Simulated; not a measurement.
# LuFe2Si2: the cost of one run

Program: an electronic-structure code. Level of theory: reference: DFT r2SCAN, plane waves, PAW, scalar-relativistic, no spin polarisation. These are calculated values, not measurements.

## (1) Starting point

The structure is tetragonal, space group I4/mmm (No. 139). The conventional cell has a = 3.844 Å, b = 3.844 Å, c = 10.203 Å, α = 90.00°, β = 90.00°, γ = 90.00°. Fe (site symmetry -4m2) has 4 Si at 2.31 Å as nearest neighbours. Lu (site symmetry 4/mmm) is surrounded by 8 Si at 3.00 Å and 8 Fe at 3.19 Å. Around Si (site symmetry 4mm) lie 4 Fe at 2.31 Å and 1 Si at 2.55 Å and 4 Lu at 3.00 Å.

Coordinates:

```
Fe Lu Si
1.0
     0.00000    3.84368    0.00000
     3.84368    0.00000    0.00000
     1.92184    1.92184   -5.10147
Fe Lu Si
2 1 2
Cartesian
  1.9218 3.8437 -2.5507
  3.8437 1.9218 -2.5507
  0.0000 0.0000 0.0000
  1.9218 1.9218 -1.2754
  3.8437 3.8437 -3.8261
```

## (2) Baseline

File input.yaml:

```yaml
crystal:
  lattice:
    - [0.0, 3.843678, 0.0]
    - [3.843678, 0.0, 0.0]
    - [1.921839, 1.921839, -5.101469]
  atoms:
    - { symbol: Fe, position: [0.75, 0.25, 0.5] }
    - { symbol: Fe, position: [0.25, 0.75, 0.5] }
    - { symbol: Lu, position: [0.0, 0.0, 0.0] }
    - { symbol: Si, position: [0.375, 0.375, 0.25] }
    - { symbol: Si, position: [0.625, 0.625, 0.75] }
  symmetry: { tolerance: 0.0003 }
kpoints:
  mp_grid: { grid: [5, 5, 5], shift: [0, 0, 0] }
magnetization:
  spin_polarized: false
scf:
  occupations: { method: fermi_dirac, width: 0.0317 }
hamiltonian:
  pseudopotentials: { kind: paw }
  xc: r2scan
basis:
  ecutwfc: 500
output:
  forces: true
  stress: true
  eigenvalues: true
  write_density: true
  write_potential: true
  elf: true
  volumetric_format: npy
```

Started as:

```
> dft run input.yaml --threads 1 --pin off --max-ram 2560MiB --backend cpu --events-out ev --progress --plain --runs-dir out
```

Q: Estimate wall time and peak memory on 1 thread of Arm Neoverse V1, shared host.

About 15 s, with a peak of 0.55 GiB.
